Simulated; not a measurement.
# CH5BrSn: atomisation energy in Python

How much energy holds CH5BrSn together? Wanted for CH5BrSn: an atomisation energy. SMILES: [CH3][SnH2][Br].

All numbers are computed with an electronic-structure code through its Python package. Level of theory: B3LYP/def2-SVP.

### 1 Starting point

Bond lengths: C1–Sn2 2.075 Å, Sn2–Br3 2.494 Å, C1–H4 1.158 Å, C1–H5 1.137 Å, C1–H6 1.146 Å, Sn2–H7 1.744 Å, Sn2–H8 1.748 Å. Angles: C1–Sn2–Br3 108.7°, C1–Sn2–H7 110.3°, C1–Sn2–H8 110.0°, Br3–Sn2–H7 108.9°, Br3–Sn2–H8 108.1°, H7–Sn2–H8 110.7°, Sn2–C1–H4 109.9°, Sn2–C1–H5 112.4°, Sn2–C1–H6 112.9°, H4–C1–H5 108.9°, H4–C1–H6 105.4°, H5–C1–H6 107.1°.

ch5brsn.xyz, read by the script:

```xyz
8

C    -0.86820    0.65860   -0.26860
Sn    0.61870   -0.70940    0.20510
Br    2.74720    0.52750    0.60460
H    -0.55400    1.27510   -1.19660
H    -1.86640    0.15640   -0.48030
H    -1.04820    1.42770    0.56190
H     0.19400   -1.58750    1.65120
H     0.86900   -1.80550   -1.13320
```

### 2 Script

Input file tae_ch5brsn.py:

```python
'''Energy to split CH5BrSn into its atoms.'''

from collections import Counter

import dft as az

BASIS = 'def2-SVP'
FUNCTIONAL = 'b3lyp'


def energy(molecule, charge=0, unpaired=0):
    calc = molecule.calculation().basis(gaussian=BASIS).functional(FUNCTIONAL)
    if charge:
        calc = calc.charge(charge)
    if unpaired:
        calc = calc.spin('collinear', total=unpaired)
    return calc.run(threads=1).report['free_energy_ev']


def main() -> None:
    ch5brsn = az.Crystal.molecule_from_extxyz('ch5brsn.xyz')

    # Hund ground states
    unpaired = {'C': 2, 'Sn': 2, 'Br': 1, 'H': 1}
    counts = Counter(site.symbol for site in ch5brsn.cartesian_sites)
    atom_energy = {s: energy(az.Crystal.molecule().atom(s, (0, 0, 0)), 0, unpaired[s]) for s in counts}
    whole = energy(ch5brsn, 0, 0)
    for s, e in atom_energy.items():
        print(f'{s:2s} x{counts[s]}  {e:14.5f} eV')
    print(f'CH5BrSn: {whole:.5f} eV')
    split = sum(counts[s] * e for s, e in atom_energy.items()) - whole
    print(f'atomisation energy (no zero-point term): {23.060548 * split:.1f} kcal/mol, {split / sum(counts.values()):.3f} eV an atom')


if __name__ == '__main__':
    main()
```

### 3 Running it

On the command line:

```
$ python tae_ch5brsn.py
```

What it wrote:

```text
C  x1     -1028.97301 eV
Sn x1     -5832.00832 eV
Br x1    -70037.38801 eV
H  x5       -13.63995 eV
CH5BrSn: -76990.45098 eV
atomisation energy (no zero-point term): 550.7 kcal/mol, 2.985 eV an atom
```

It took 4.7 s on 1 thread of Arm Neoverse V2, shared host; peak memory 0.27 GiB.

### 4 What each run gave

The 5 runs, in the order started:

```
run   system  unpaired or total moment  energy (eV)  <S²>  SCF cycles  CPU time (s)
  1        C                         2   -1028.9730  2.00          10           0.1
  2       Sn                         2   -5832.0083  2.00          23          0.55
  3       Br                         1  -70037.3880  0.75          12          0.36
  4        H                         1     -13.6399  0.75           6          0.05
  5  CH5BrSn                   not set  -76990.4510  0.00          16           3.2
```

Totals carry meaning only in balanced differences at one level of theory.

### 5 What came out

| quantity | value |
| --- | --- |
| atomisation energy, no zero point | 550.7 kcal/mol |
| runs compared | 5 |

In words: Zero-point motion and spin-orbit terms of the atoms are left out, and both would lower it. 550.7 kcal/mol from the electronic energies, without the zero-point term. What to keep in mind:
- The geometry is a force-field or estimated start, not a minimum of this method, and the basis set is short of its limit. All parts are taken at fixed geometry, without zero-point energy.
- def2 sets replace the cores of elements past krypton by effective core potentials.
- b3lyp holds the VWN-RPA fit, as in Gaussian; the form of ORCA and Turbomole is b3lyp5.
- The spin-orbit lowering of heavy atoms is left out.
